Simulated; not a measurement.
# Si3WN: what a guessed cell relaxes into

Aim: relax a trial structure of Si3WN and see where it ends.

Method: DFT PBE, scalar-relativistic, plane waves, PAW.

2 further runs of the same task are left out: 1 that didn't finish, 1 set aside as unsound or not needed.

## (1) The system as given

The structure is tetragonal, space group P4/mmm (No. 123). Conventional cell: a = 4.251 Å, b = 4.251 Å, c = 4.941 Å, α = 90.00°, β = 90.00°, γ = 90.00°. Si (site symmetry mmm) has 2 W at 2.13 Å as nearest neighbours. Si (site symmetry 4/mmm) has 2 W at 2.47 Å as nearest neighbours. W (site symmetry 4/mmm) has 6 Si at 2.13 to 2.47 Å as nearest neighbours. N (site symmetry 4/mmm) is surrounded by 12 Si at 3.01 to 3.26 Å.

As a file:

```
CELL_PARAMETERS angstrom
4.25095 0.00000 0.00000
0.00000 4.25095 0.00000
0.00000 0.00000 4.94104
ATOMIC_POSITIONS crystal
Si 0.00000 0.50000 0.50000
Si 0.50000 0.00000 0.50000
Si 0.00000 0.00000 0.00000
W 0.00000 0.00000 0.50000
N 0.50000 0.50000 0.00000
```

Recipe of the guess: random cell by space group and Wyckoff sites (P4/mmm, No. 123). Lengths come from tabulated atomic sizes and are only a guess.

## (2) Probe: one point on a coarse mesh

Contents of input.yaml:

```yaml
crystal:
  lattice:
    - [4.25094777, 0.0, 0.0]
    - [0.0, 4.25094777, 0.0]
    - [0.0, 0.0, 4.94104136]
  atoms:
    - { symbol: Si, position: [0.0, 0.5, 0.5] }
    - { symbol: Si, position: [0.5, 0.0, 0.5] }
    - { symbol: Si, position: [0.0, 0.0, 0.0] }
    - { symbol: W, position: [0.0, 0.0, 0.5] }
    - { symbol: "N", position: [0.5, 0.5, 0.0] }
basis:
  ecutwfc: 420
kpoints:
  mp_grid: { grid: [4, 4, 4] }
hamiltonian:
  xc: pbe
scf:
  occupations: { method: gaussian, width: 0.1 }
  lower_state_search: "off"
output:
  forces: true
  stress: true
  eigenvalues: true
```

The run is started by

```sh
dft run input.yaml --threads 1 --pin off --max-ram 2560MiB --backend cpu --events-out ev --progress --plain --runs-dir out
```

Standard output (excerpt; [...] marks lines left out):

```text
[...]
SCF converged after 8 iterations
Free energy (F): -12665.635319 eV
[...]
E sigma→0 (E₀):  -12665.612607 eV
Entropy (-TS):   -0.045423 eV (-9.085 meV/atom)
Fermi energy:    7.793260 eV
[...]
--- Forces (eV/Å), atoms counted from 1 ---
  atom   1  Si    -0.00000000     0.00000000     0.00000000
  atom   2  Si     0.00000000     0.00000000     0.00000000
  atom   3  Si    -0.00000000     0.00000000     0.00000000
  atom   4  W     -0.00000000    -0.00000000     0.00000000
  atom   5  N      0.00000000     0.00000000     0.00000000
[...]
--- Stress (GPa, compression-positive) ---
       34.309454       0.000000       0.000000
        0.000000      34.309454       0.000000
        0.000000       0.000000      -7.214109
  P = ⅓ Tr σ = 20.4683 GPa (204.683 kbar)
--- Band table (eV; the first three rows and the last of 18) ---
  k-point 0: bands = ["-64.2354", "-29.0746", "-29.0746", "-28.6559", "-4.4921", "-1.8443", "0.8533", "1.2564", "4.5251", "5.6702", "5.6702", "6.4403", "7.0152", "7.0152", "8.3855", "8.4026", "8.4026", "10.3545", "10.7574", "10.7574", "10.8908"]
[...]
```

Run time: 4.2 s. Hardware: 1 thread of Intel Xeon Platinum 8259CL at 2.50GHz (Skylake/Cascade Lake), shared host; peak memory 0.41 GiB.

From the probe: pressure 20.5 GPa, largest force 0.00 eV/Å, gap on this mesh none (metal). A cheap, loose relaxation comes first.

## (3) Coarse relaxation

Changes to input.yaml since step 2:

```diff
@@ -24 +24,9 @@
   eigenvalues: true
+  populations: true
+magnetization:
+  spin_polarized: true
+relax:
+  adjacent_minimum: "off"
+  f_tol: 0.04
+  max_steps: 70
+  cell: { stress_tol: 0.4 }
```

The run is started by

```sh
dft run input.yaml --threads 1 --pin off --max-ram 2560MiB --backend cpu --events-out ev --progress --plain --runs-dir out
```

Standard output:

```text
Warning: RAYON_NUM_THREADS=1 ignored (pool sized by the plan → 1); use --threads N
band count auto-derived: 23 (N_el = 31.0; filled up to band 16; 21 by the electrons, moments and atoms)
Engine: dft, x86_64-unknown-linux-gnu
Pseudopotentials: kind: paw
Pseudopotential: Si, paw, valence charge 4, recommended cutoff 420 eV (normal), Si.paw
Pseudopotential: W, paw, valence charge 14, recommended cutoff 420 eV (normal), W.paw
Pseudopotential: N, paw, valence charge 5, recommended cutoff 420 eV (normal), N.paw
Functional definition: PBE
  parameter kappa = 0.804
  parameter beta = 0.06672455060314922
  exchange = pbe_x(kappa = kappa, mu = beta*pi^2/3)
  correlation = pbe_c(beta = beta)
Crystal: 5 atoms, lattice volume = 89.287 Å³
Basis set: ecut = 420 eV, 1705 PW (Γ), exchange–correlation on 60×60×72 points (8 copies of the dense FFT grid, shifted against one another)
Bands: 23, of which v1, the nominal top of the filled ones, is band 16 counted from 1 (15 counted from 0)
Symmetry: 16 space group operations
Space group: P4/mmm (ITA 123), of the structure as read, at distance tolerance 4.5e-5 Å
k-points: 18 of 64
Non-local potential: Si, projectors of the file, l = 0: 2, l = 1: 2, l = 2: 2
Non-local potential: W, projectors of the file, l = 0: 3, l = 1: 2, l = 2: 2, l = 3: 1
Non-local potential: N, projectors of the file, l = 0: 2, l = 1: 2, l = 2: 1
PAW form: soft (Blöchl's): semilocal exchange-correlation on the pseudo side does not see the compensation charge
PAW one-centre angular grid: Si, 110 points (default); XC on 64 Gauss nodes
PAW one-centre angular grid: W, 590 points (default); XC on 64 Gauss nodes
PAW one-centre angular grid: N, 110 points (default); XC on 64 Gauss nodes
Initial wavefunctions: pseudopotential atomic-orbital guess
Functional: x = pbe(κ = 0.804, μ = 0.2195149727645171), c = pbe(β = 0.06672455060314922)
SCF iter   1: F=—  HF=-12671.676613 eV  |F-HF|=—  |Δ(HF+E_count)|=         —  Δρ=6.72e-2 (↑6.72e-2 ↓6.72e-2)  dr2=4.44e1  dr2_m=0.00e0  M=0.000 μB ∫|m|=0.000 μB  β_m=0.30  ethr=3.10e-3  ⟨swp⟩=6.8  Hψ=2211  notcnv=0  defer=1
preconditioner: auto → Kerker (q_TF=auto, 2.287 Å⁻¹)  [metal: Δε(μ)=0.022 eV  Ē_g=8.017 eV  σ=0.100 eV  W_gap=0.12  n_scr=18 (ndim 8)  ℏωp=18.8 eV  f_vac=0.000  D(μ)=6.51/eV (n_scr^D=80)]
spin=Collinear: Kerker preconditioning applied to the charge; magnetization (m = ρ↑ − ρ↓) channel mixes plain (no charge-response kernel on spin).
SCF iter   2: F=—  HF=-12666.945782 eV  |F-HF|=—  |Δ(HF+E_count)|=    4.73e0  Δρ=2.57e-2 (↑2.57e-2 ↓2.57e-2)  dr2=5.14e0  dr2_m=0.00e0  M=0.000 μB ∫|m|=0.000 μB  β_m=0.33  ethr=3.10e-3  ⟨swp⟩=3.0  Hψ=967  notcnv=0  defer=27
SCF iter   3: F=—  HF=-12666.139629 eV  |F-HF|=—  |Δ(HF+E_count)|=   8.06e-1  Δρ=1.61e-2 (↑1.61e-2 ↓1.61e-2)  dr2=2.04e0  dr2_m=0.00e0  M=0.000 μB ∫|m|=0.000 μB  β_m=0.46  ethr=3.10e-3  ⟨swp⟩=2.5  Hψ=740  notcnv=0  defer=27
SCF iter   4: F=—  HF=-12663.607891 eV  |F-HF|=—  |Δ(HF+E_count)|=    2.53e0  Δρ=6.48e-2 (↑5.35e-2 ↓6.48e-2)  dr2=8.31e-1  dr2_m=2.79e0  M=4.138 μB ∫|m|=4.138 μB  ethr=3.10e-3  ⟨swp⟩=2.2  Hψ=697  notcnv=0  defer=27
Mixer restart at iter 4: flushing history
SCF iter   5: F=—  HF=-12666.552468 eV  |F-HF|=—  |Δ(HF+E_count)|=         —  Δρ=2.02e-2 (↑1.31e-2 ↓2.02e-2)  dr2=1.01e0  dr2_m=1.55e-1  M=2.909 μB ∫|m|=2.911 μB  β_m=0.46  ethr=2.68e-3  ⟨swp⟩=4.1  Hψ=2234  notcnv=0  defer=34
SCF iter   6: F=—  HF=-12666.536433 eV  |F-HF|=—  |Δ(HF+E_count)|=   1.60e-2  Δρ=1.14e-2 (↑1.14e-2 ↓9.48e-3)  dr2=2.49e-1  dr2_m=5.72e-2  M=2.692 μB ∫|m|=2.746 μB  β_m=0.68  ethr=2.68e-3  ⟨swp⟩=1.3  Hψ=1107  notcnv=0  defer=37
SCF iter   7: F=—  HF=-12666.563175 eV  |F-HF|=—  |Δ(HF+E_count)|=   2.67e-2  Δρ=4.96e-3 (↑2.90e-3 ↓4.96e-3)  dr2=1.41e-1  dr2_m=2.38e-3  M=2.592 μB ∫|m|=2.719 μB  β_m=0.64  ethr=8.04e-4  ⟨swp⟩=2.0  Hψ=1439  notcnv=0  defer=57
SCF iter   8: F=—  HF=-12666.551697 eV  |F-HF|=—  |Δ(HF+E_count)|=   1.15e-2  Δρ=1.61e-3 (↑1.61e-3 ↓1.60e-3)  dr2=4.96e-3  dr2_m=1.17e-3  M=2.457 μB ∫|m|=2.647 μB  β_m=0.82  ethr=4.55e-4  ⟨swp⟩=1.5  Hψ=816  notcnv=0  defer=57
SCF iter   9: F=—  HF=-12666.555174 eV  |F-HF|=—  |Δ(HF+E_count)|=   3.48e-3  Δρ=5.99e-4 (↑3.92e-4 ↓5.99e-4)  dr2=1.19e-3  dr2_m=2.91e-5  M=2.444 μB ∫|m|=2.635 μB  β_m=0.75  ethr=1.60e-5  ⟨swp⟩=2.0  Hψ=1360  notcnv=0  defer=60
SCF iter  10: F=—  HF=-12666.555091 eV  |F-HF|=—  |Δ(HF+E_count)|=   8.24e-5  Δρ=1.51e-4 (↑1.45e-4 ↓1.51e-4)  dr2=1.03e-4  dr2_m=4.08e-6  M=2.445 μB ∫|m|=2.636 μB  β_m=0.87  ethr=3.82e-6  ⟨swp⟩=2.2  Hψ=1127  notcnv=0  defer=60
SCF iter  11: F=—  HF=-12666.555118 eV  |F-HF|=—  |Δ(HF+E_count)|=   2.66e-5  Δρ=4.58e-5 (↑4.58e-5 ↓4.41e-5)  dr2=6.64e-6  dr2_m=2.59e-7  M=2.447 μB ∫|m|=2.637 μB  β_m=0.94  ethr=3.31e-7  ⟨swp⟩=2.0  Hψ=1153  notcnv=0  defer=60
SCF iter  12: F=—  HF=-12666.555240 eV  |F-HF|=—  |Δ(HF+E_count)|=   1.22e-4  Δρ=1.03e-5 (↑9.13e-6 ↓1.03e-5)  dr2=3.64e-7  dr2_m=1.42e-8  M=2.446 μB ∫|m|=2.636 μB  β_m=0.97  ethr=2.14e-8  ⟨swp⟩=2.0  Hψ=1163  notcnv=0  defer=62
iter 13 did not close the SCF: its close was put off until two iterations running show no level that it waits for move by more than its bar (scf_convergence_deferred on its scf_iter line)
SCF iter  13: F=-12666.555240 eV  HF=-12666.555240 eV  |F-HF|=3.82e-9  |Δ(HF+E_count)|=   4.08e-7  Δρ=2.07e-6 (↑1.82e-6 ↓2.07e-6)  dr2=2.39e-8  dr2_m=3.48e-10  M=2.446 μB ∫|m|=2.636 μB  β_m=0.98  ethr=3.23e-10  ⟨swp⟩=9.9  Hψ=4055  notcnv=0
iter 14 did not close the SCF: its close was put off until two iterations running show no level that it waits for move by more than its bar (scf_convergence_deferred on its scf_iter line)
SCF iter  14: F=-12666.555240 eV  HF=-12666.555240 eV  |F-HF|=8.69e-10  |Δ(HF+E_count)|=   1.17e-8  Δρ=6.14e-7 (↑5.35e-7 ↓6.14e-7)  dr2=1.77e-9  dr2_m=5.66e-11  M=2.446 μB ∫|m|=2.636 μB  β_m=0.99  ethr=7.71e-11  ⟨swp⟩=1.8  Hψ=2297  notcnv=0
SCF iter  15: F=-12666.555240 eV  HF=-12666.555240 eV  |F-HF|=3.64e-12  |Δ(HF+E_count)|=   1.31e-9  Δρ=1.67e-7 (↑1.67e-7 ↓1.66e-7)  dr2=1.64e-10  dr2_m=3.44e-12  M=2.446 μB ∫|m|=2.636 μB  ethr=5.71e-12  ⟨swp⟩=1.0  Hψ=2126  notcnv=0
SCF 1 converged in 15 iterations: F = -12666.555240 eV  dr2 = 1.64e-10
relax step   1: F+E_penalty+E_count = -12666.55524017 eV  Δ(F+E_penalty+E_count) = +0.000e0 eV  max|allowed force component| = 6.950e-29 eV/Å  Δτ_max = 0.0000 Å  P = +23.855 GPa  Ω = 89.287 Å³  (15 SCF iters, dr2 threshold 1.00e-7 eV, accepted)
[... from here on, the SCF cycles and remarks between the steps are left out ...]
relax step   2: F+E_penalty+E_count = -12668.14600109 eV  Δ(F+E_penalty+E_count) = -1.591e0 eV  max|allowed force component| = 4.564e-29 eV/Å  Δτ_max = 0.0000 Å  P = +10.748 GPa  Ω = 97.284 Å³  energy of the carried Pulay correction = -6.465e-3 eV  (10 SCF iters, dr2 threshold 5.00e-7 eV, accepted)
relax step   3: F+E_penalty+E_count = -12668.84112955 eV  Δ(F+E_penalty+E_count) = -6.951e-1 eV  max|allowed force component| = 1.272e-30 eV/Å  Δτ_max = 0.0000 Å  P = +3.644 GPa  Ω = 102.840 Å³  energy of the carried Pulay correction = -1.065e-2 eV  (7 SCF iters, dr2 threshold 5.00e-7 eV, accepted)
relax step   4: F+E_penalty+E_count = -12668.88560660 eV  Δ(F+E_penalty+E_count) = -4.448e-2 eV  max|allowed force component| = 1.077e-29 eV/Å  Δτ_max = 0.0000 Å  P = +1.111 GPa  Ω = 105.626 Å³  energy of the carried Pulay correction = -1.266e-2 eV  (9 SCF iters, dr2 threshold 5.00e-7 eV, accepted)
relax step   5: F+E_penalty+E_count = -12668.88924220 eV  Δ(F+E_penalty+E_count) = -3.636e-3 eV  max|allowed force component| = 3.028e-28 eV/Å  Δτ_max = 0.0000 Å  P = -0.066 GPa  Ω = 107.062 Å³  energy of the carried Pulay correction = -1.367e-2 eV  (6 SCF iters, dr2 threshold 5.00e-7 eV, accepted)
relax step   6: F+E_penalty+E_count = -12668.93934200 eV  Δ(F+E_penalty+E_count) = -5.010e-2 eV  max|allowed force component| = 3.210e-28 eV/Å  Δτ_max = 0.0000 Å  P = +0.446 GPa  Ω = 107.062 Å³  stress off target by 6.21e-1 GPa  SCF on the basis re-selected at this cell (its energy is not comparable with the rows above)  (7 SCF iters)
relax step   7: F+E_penalty+E_count = -12668.93991167 eV  Δ(F+E_penalty+E_count) = -5.697e-4 eV  max|allowed force component| = 1.262e-30 eV/Å  Δτ_max = 0.0000 Å  P = +0.026 GPa  Ω = 107.622 Å³  energy of the carried Pulay correction = -3.890e-4 eV  (6 SCF iters, dr2 threshold 5.00e-7 eV, accepted)
relax step   8: F+E_penalty+E_count = -12668.94029889 eV  Δ(F+E_penalty+E_count) = -3.872e-4 eV  max|allowed force component| = 3.609e-30 eV/Å  Δτ_max = 0.0000 Å  P = +0.025 GPa  Ω = 107.622 Å³  stress off target by 2.65e-1 GPa  SCF on the basis re-selected at this cell (its energy is not comparable with the rows above)  (4 SCF iters)
basis re-selected at this cell: Δ(F+E_penalty+E_count) = -3.872e-4 eV, ΔP = -0.000 GPa vs the last step (what re-selecting the basis moved, of the pressure what is left beyond the Pulay correction that the steps carried, after the strain that the cell walked since its last selection, with what the two solves' SCF thresholds leave and, on support functions, any second-order correction that the steps lacked; it is no measure of the basis error at this ecutwfc). This SCF's stress stands 2.65e-1 GPa from its target on what of the cell is left free (relax.cell.stress_tol is 4.00e-1 GPa) and its largest allowed force component is 3.61e-30 eV/Å (relax.f_tol is 4.00e-2 eV/Å): within both
SCF converged after 4 iterations
Magnetization: 2.9499 μB (16.9750 up, 14.0250 down)
Absolute magnetization: 3.0491 μB (∫|ρ↑−ρ↓|, with the PAW one-centre terms)
Spin contamination: 0.0450 ħ² per cell (⟨S²⟩ above its minimum at these occupations)
Per-site moments (μB) at R_I (Å): [(0.022689871003289435, 0.9815880931438985), (0.022689871003289393, 0.9815880931438985), (0.023607172365088757, 0.979994899409839), (0.15532124087560914, 0.979994899409839), (2.4995943826257583, 1.387049093388974)]
Free energy (F): -12668.940299 eV
Harris-Foulkes:  -12668.940299 eV  (|F-HF|=1.67e-9)
Internal energy: -12668.928438 eV  (E = F + TS)
E sigma→0 (E₀):  -12668.934368 eV
Entropy (-TS):   -0.011861 eV (-2.372 meV/atom)
Fermi energy:    6.122118 eV
--- Per-component energies (eV) ---
  E_band       = -279.181303
  E_kinetic    = 685.228985
  E_local      = -1914.147307  (includes V_loc(G=0)·N_el)
  E_nonlocal   = 127.526731
  E_hartree    = 709.478300
  E_xc         = -486.479273
  E_vxc        = -446.651115  (∫ρ·V_xc dr)
  E_paw        = -10226.100153  (= ΣΔE_a)
  E_vpaw       = -150.096128  (= ΣTr[D̂ρ^β])
  E_aug_tail   = 0.000045  (compensation charges beyond the density's cutoff)
  E_ewald      = -1564.435765
  E_smearing   = -0.011861  (= −TS)
  E_closure    = -0.000000  (closes the sum)
  Σ components = -12668.940299   (vs F -12668.940299, Δ=0.00e0)
--- Forces (eV/Å), atoms counted from 1 ---
  atom   1  Si    -0.00000000     0.00000000     0.00000000
  atom   2  Si     0.00000000     0.00000000     0.00000000
  atom   3  Si     0.00000000     0.00000000     0.00000000
  atom   4  W      0.00000000     0.00000000     0.00000000
  atom   5  N      0.00000000     0.00000000     0.00000000
  max |Σ_I F_I| component: 5.62e-30 eV/Å
--- Stress (GPa, compression-positive) ---
       -0.094297       0.000000       0.000000
        0.000000      -0.094297       0.000000
        0.000000       0.000000       0.264870
  P = ⅓ Tr σ = 0.0254 GPa (0.254 kbar)
--- Band table (eV; the first three rows and the last of 36) ---
  k-point 0 ↑: bands = ["-66.5065", "-30.9468", "-30.9441", "-30.9441", "-8.3984", "-3.3065", "-0.4424", "-0.4390", "2.6030", "2.6030", "2.6093", "5.0433", "5.0433", "5.0511", "5.5381", "5.5381", "5.5430", "8.1749", "8.1749", "8.1766", "9.2036", "9.2122", "10.1209"]
  k-point 1 ↑: bands = ["-66.5064", "-30.9501", "-30.9441", "-30.9441", "-8.3757", "-3.0846", "-0.5253", "-0.3843", "2.6710", "2.6710", "2.8780", "3.9295", "4.8583", "4.8583", "5.2176", "5.2176", "5.5766", "7.3640", "8.0602", "8.8582", "8.8582", "9.5415", "10.2144"]
  k-point 2 ↑: bands = ["-66.5063", "-30.9535", "-30.9441", "-30.9441", "-8.3529", "-2.8412", "-0.5597", "-0.3272", "2.7445", "2.7445", "2.9028", "3.2795", "4.6722", "4.6722", "4.9964", "4.9964", "5.6110", "6.8370", "7.1991", "9.2847", "9.2847", "9.6643", "10.3810"]
  k-point 17 ↓: bands = ["-66.4111", "-30.8281", "-30.8250", "-30.8250", "-4.4374", "-0.1005", "-0.1005", "-0.0992", "1.0990", "2.4392", "2.4392", "2.4471", "3.5708", "3.5787", "7.1072", "7.1072", "7.1074", "10.6190", "10.6190", "10.6204", "10.7827", "10.7962", "10.7962"]
--- Relaxed structure (6 steps of the walk, 6 accepted, 2 SCFs on fresh bases) ---
  F+E_penalty+E_count = -12668.94029889 eV   max|allowed force component| = 3.609e-30 eV/Å   (the final SCF, on the basis selected at the relaxed cell)
  cell:  # Å, volume = 107.6219 Å³
    - [4.759214997061326, 1.2822152924197732e-33, 0.0]
    - [-4.579340330070619e-33, 4.759214997061326, 0.0]
    - [0.0, 0.0, 4.751490421381037]
  atoms:
    - { symbol: Si, position: [-6.581367069634601e-34, 0.5, 0.5] }
    - { symbol: Si, position: [0.5, -8.78332649192688e-35, 0.5] }
    - { symbol: Si, position: [3.3858192782651434e-34, 2.4723568626278157e-35, 0.0] }
    - { symbol: W, position: [-2.3500220966083833e-35, 2.436961631953116e-35, 0.5] }
    - { symbol: N, position: [0.5, 0.5, 0.0] }
--- Löwdin populations: 5 sites ---
  site symbol       q [e]    m [muB]
     0     Si      3.8213     0.0099
     1     Si      3.8213     0.0099
     2     Si      3.8192     0.0129
     3      W     14.1433     0.2685
     4      N      5.1740     2.6382
  spilling = 0.007124 (of n_electrons = 31.000000)
```

It took 66 s on 1 thread of Intel Xeon Platinum 8259CL at 2.50GHz (Skylake/Cascade Lake), shared host; peak memory 0.48 GiB.

Step by step:

```csv
step,energy from step 1 (eV/cell),largest force component (eV/Å),pressure (GPa),volume (Å³)
1,0.0000,0.0000,23.86,89.29
2,-1.5908,0.0000,10.75,97.28
3,-2.2859,0.0000,3.64,102.84
4,-2.3304,0.0000,1.11,105.63
5,-2.3340,0.0000,-0.07,107.06
6,-2.3841,0.0000,0.45,107.06
7,-2.3847,0.0000,0.03,107.62
8,-2.3851,0.0000,0.03,107.62
```

Step 1 is the start. Steps 6, 8 each repeat the geometry before them on a plane-wave basis chosen anew, so the energy can jump there without any move.

|  | before | after | change |
| --- | --- | --- | --- |
| a (Å) | 4.251 | 4.759 | +12.0 % |
| b (Å) | 4.251 | 4.759 | +12.0 % |
| c (Å) | 4.941 | 4.751 | -3.8 % |
| volume (Å³/atom) | 17.86 | 21.52 | +20.5 % |
| shortest distance (Å) | 2.125 | 2.376 | +11.8 % |
| space group (0.01 Å) | P4/mmm | Pm-3m | changed |

The run keeps the 16 symmetry operations of the start, so it could not have lowered the symmetry.

Site by site:

```csv
atom,moment in the atom's sphere (μB),Löwdin electrons
Si1,0.02,3.82
Si2,0.02,3.82
Si3,0.02,3.82
W4,0.16,14.14
N5,2.50,5.17
```

The Löwdin counts miss 0.22 of the 31 electrons, which the atomic orbitals do not span, so they are no charges.

## (4) Relaxation on the finer mesh

The end of the coarse run is made exact in the group found at a tolerance of 0.06 Å and reduced to its primitive cell.

Contents of input.yaml:

```yaml
crystal:
  lattice:
    - [4.7566401385, 0.0, 0.0]
    - [0.0, 4.7566401385, 0.0]
    - [0.0, 0.0, 4.7566401385]
  atoms:
    - { symbol: Si, position: [0.0, 0.5, 0.0] }
    - { symbol: Si, position: [0.5, 0.0, 0.0] }
    - { symbol: Si, position: [0.0, 0.0, 0.5] }
    - { symbol: W, position: [0.0, 0.0, 0.0], spin: 0.17 }
    - { symbol: "N", position: [0.5, 0.5, 0.5], spin: 2.75 }
basis:
  ecutwfc: 420
kpoints:
  mp_grid: { grid: [8, 8, 8] }
hamiltonian:
  xc: pbe
scf:
  occupations: { method: gaussian, width: 0.1 }
output:
  forces: true
  stress: true
  eigenvalues: true
  populations: true
magnetization:
  spin_polarized: true
relax:
  adjacent_minimum: "off"
  f_tol: 0.01
  max_steps: 80
  cell: { stress_tol: 0.05 }
```

The run is started by

```sh
dft run input.yaml --threads 1 --pin off --max-ram 2560MiB --backend cpu --events-out ev --progress --plain --runs-dir out
```

Standard output (excerpt; [...] marks lines left out):

```text
Warning: RAYON_NUM_THREADS=1 ignored (pool sized by the plan → 1); use --threads N
[...]
[... 5 set-up lines as earlier in the session ...]
[...]
Crystal: 5 atoms, lattice volume = 107.622 Å³
Basis set: ecut = 420 eV, 2103 PW (Γ), exchange–correlation on 64×64×64 points (8 copies of the dense FFT grid, shifted against one another)
Bands: 22, of which v1, the nominal top of the filled ones, is band 16 counted from 1 (15 counted from 0)
Symmetry: 48 space group operations
Space group: Pm-3m (ITA 221), of the structure as read, at distance tolerance 4.8e-5 Å
Magnetic group: BNS 221.92 (UNI 1594), of the structure as read, at distance tolerance 4.8e-5 Å
[...]
[... band rows left out ...]
[...]
--- Relaxed structure (2 steps of the walk, 2 accepted, 1 SCFs on fresh bases) ---
  F+E_penalty+E_count = -12668.96773008 eV   max|allowed force component| = 4.986e-30 eV/Å   (the final SCF, on the basis selected at the relaxed cell)
  cell:  # Å, volume = 107.9224 Å³
    - [4.761062298141648, 0.0, 0.0]
    - [4.81482486096809e-35, 4.761062298141648, 0.0]
    - [0.0, 0.0, 4.761062298141648]
  atoms:
    - { symbol: Si, position: [-7.380860633201205e-38, 0.5, 3.2950270683933584e-39] }
    - { symbol: Si, position: [0.5, 2.9984746322379565e-38, 0.0] }
    - { symbol: Si, position: [-4.744838978486437e-38, 3.295027068393391e-40, 0.5] }
    - { symbol: W, position: [-4.744838978486437e-38, 3.3279773390772924e-38, 1.6475135341966792e-38] }
    - { symbol: N, position: [0.5, 0.5, 0.5] }
--- Löwdin populations: 5 sites ---
  site symbol       q [e]    m [muB]
     0     Si      3.8290     0.0133
     1     Si      3.8290     0.0133
     2     Si      3.8290     0.0133
     3      W     14.1250     0.2651
     4      N      5.1670     2.6515
  spilling = 0.007127 (of n_electrons = 31.000000)
```

Wall time 50 s (1 thread of Intel Xeon Platinum 8259CL at 2.50GHz (Skylake/Cascade Lake), shared host); peak memory 0.52 GiB.

Step by step:

| step | energy from step 1 (eV/cell) | largest force component (eV/Å) | pressure (GPa) | volume (Å³) |
| --- | --- | --- | --- | --- |
| 1 | 0.0000 | 0.0000 | 0.20 | 107.62 |
| 2 | 0.0000 | 0.0000 | -0.02 | 107.92 |
| 3 | -0.0002 | 0.0000 | -0.02 | 107.92 |

Step 1 is the start. Step 3 repeats the geometry before it on a plane-wave basis chosen anew for that cell, so its energy need not be comparable with the rows above.

|  | before | after | change |
| --- | --- | --- | --- |
| a (Å) | 4.757 | 4.761 | +0.1 % |
| b (Å) | 4.757 | 4.761 | +0.1 % |
| c (Å) | 4.757 | 4.761 | +0.1 % |
| volume (Å³/atom) | 21.52 | 21.58 | +0.3 % |
| shortest distance (Å) | 2.378 | 2.381 | +0.1 % |
| space group (0.01 Å) | Pm-3m | Pm-3m | same |

Forces and stress were held to the start's 48 operations: a distortion of lower symmetry was not tested.

By site:

```csv
atom,moment in the atom's sphere (μB),Löwdin electrons
Si1,0.02,3.83
Si2,0.02,3.83
Si3,0.02,3.83
W4,0.15,14.13
N5,2.52,5.17
```

The Löwdin counts miss 0.22 of the 31 electrons, which the atomic orbitals do not span, so they are no charges.

[end of part 1 of 2]
